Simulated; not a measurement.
A first try at a short molecular-dynamics run of AsH6NSi, SMILES N[SiH2][AsH2], using the program's Python interface.

Script `ash6nsi_md.py`:
```python
import dft as az
import numpy as np


def main() -> None:
    geometry_ang = [
        ("N", [-1.4302, 0.8758, -0.1394]),
        ("Si", [-0.2336, -0.387, 0.2759]),
        ("As", [1.7125, -0.036, -0.9382]),
        ("H", [-1.6519, 0.7581, -1.1532]),
        ("H", [-2.3024, 0.6483, 0.3881]),
        ("H", [0.0691, -0.3215, 1.7133]),
        ("H", [-0.7827, -1.7115, -0.0505]),
        ("H", [2.5187, -1.0254, -0.0348]),
        ("H", [2.1004, 1.1992, -0.0612]),
    ]
    molecule = az.Crystal.molecule()
    for symbol, xyz in geometry_ang:
        molecule = molecule.atom(symbol, xyz)

    base = (
        molecule.calculation()
        .basis(gaussian="def2-SVP")
        .functional("pbe0", dispersion="d3bj")
        .spin("collinear", total=1)
        .md("nve", timestep=0.5, steps=40, temperature=200, initial_velocities="maxwell_boltzmann", seed=14)
    )
    frames = []
    base.session().plan().execute(on_event=lambda e: frames.append(e["data"]) if e["event"] == "md_step" else None)
    print("t (fs)   E_pot (eV)      E_kin (eV)   T (K)   d(0-1) (A)")
    for f in frames[::2]:
        xyz = np.array(f["positions_ang"])
        print(f"{f['time_fs']:6.2f} {f['lagrangian_ev']:14.5f} {f['e_kin_ev']:10.5f} {f['temperature_k']:8.1f} {np.linalg.norm(xyz[0] - xyz[1]):9.4f}")
    kept = np.array([f["conserved_ev"] for f in frames])
    print(f"conserved energy moves by at most {1000 * np.ptp(kept):.3f} meV")


if __name__ == "__main__":
    main()
```

```console
$ python ash6nsi_md.py
Traceback (most recent call last):
  File "ash6nsi_md.py", line 39, in <module>
    main()
    ~~~~^^
  File "ash6nsi_md.py", line 29, in main
    base.session().plan().execute(on_event=lambda e: frames.append(e["data"]) if e["event"] == "md_step" else None)
    ~~~~~~~~~~~~^^
  ...
dft.GaussianBasisError: a molecule whose nuclei and cores have a total charge of 60 cannot have a net charge of 0 together with 1 unpaired electrons
$ echo $?
1
```
(Library frames cut from the traceback.)

Find the fault and give the corrected script.

The fault: the count of unpaired electrons doesn't fit the count of electrons. The correction:

```diff
--- before
+++ after
@@ -24,3 +24,2 @@
         .functional("pbe0", dispersion="d3bj")
-        .spin("collinear", total=1)
         .md("nve", timestep=0.5, steps=40, temperature=200, initial_velocities="maxwell_boltzmann", seed=14)
```

The mended script runs so:

```console
$ python ash6nsi_md.py
t (fs)   E_pot (eV)      E_kin (eV)   T (K)   d(0-1) (A)
  0.00   -70283.65643    0.18096    200.0    1.7886
  1.00   -70283.63077    0.15592    172.3    1.7843
  2.00   -70283.63058    0.15571    172.1    1.7795
  3.00   -70283.65434    0.17880    197.6    1.7742
  4.00   -70283.66441    0.18839    208.2    1.7683
  5.00   -70283.63689    0.16154    178.5    1.7616
  6.00   -70283.61180    0.13745    151.9    1.7538
  7.00   -70283.64162    0.16669    184.2    1.7450
  8.00   -70283.69552    0.21945    242.5    1.7355
  9.00   -70283.71009    0.23409    258.7    1.7260
 10.00   -70283.68601    0.21083    233.0    1.7173
 11.00   -70283.66933    0.19459    215.1    1.7102
 12.00   -70283.68570    0.21057    232.7    1.7049
 13.00   -70283.71254    0.23666    261.6    1.7016
 14.00   -70283.70933    0.23356    258.1    1.6997
 15.00   -70283.68571    0.21106    233.3    1.6988
 16.00   -70283.70093    0.22626    250.1    1.6982
 17.00   -70283.75300    0.27702    306.2    1.6979
 18.00   -70283.77188    0.29561    326.7    1.6983
 19.00   -70283.73874    0.26336    291.1    1.7002
 20.00   -70283.70273    0.22806    252.1    1.7040
conserved energy moves by at most 1.976 meV
```

Caveats:
- Total energies depend on the basis set; only differences at equal settings carry meaning.
- The trajectory is only some femtoseconds long, so its temperature is not equilibrated; where the script doesn't relax first, it starts from a rough generated geometry.
- The temperature counts the internal degrees of freedom alone.
- Timing: 2.1 min on 1 thread of Arm Neoverse V2, with other jobs on the host, peak memory 0.27 GiB.

(Lines on the test bed's own set-up are left out of the output.)
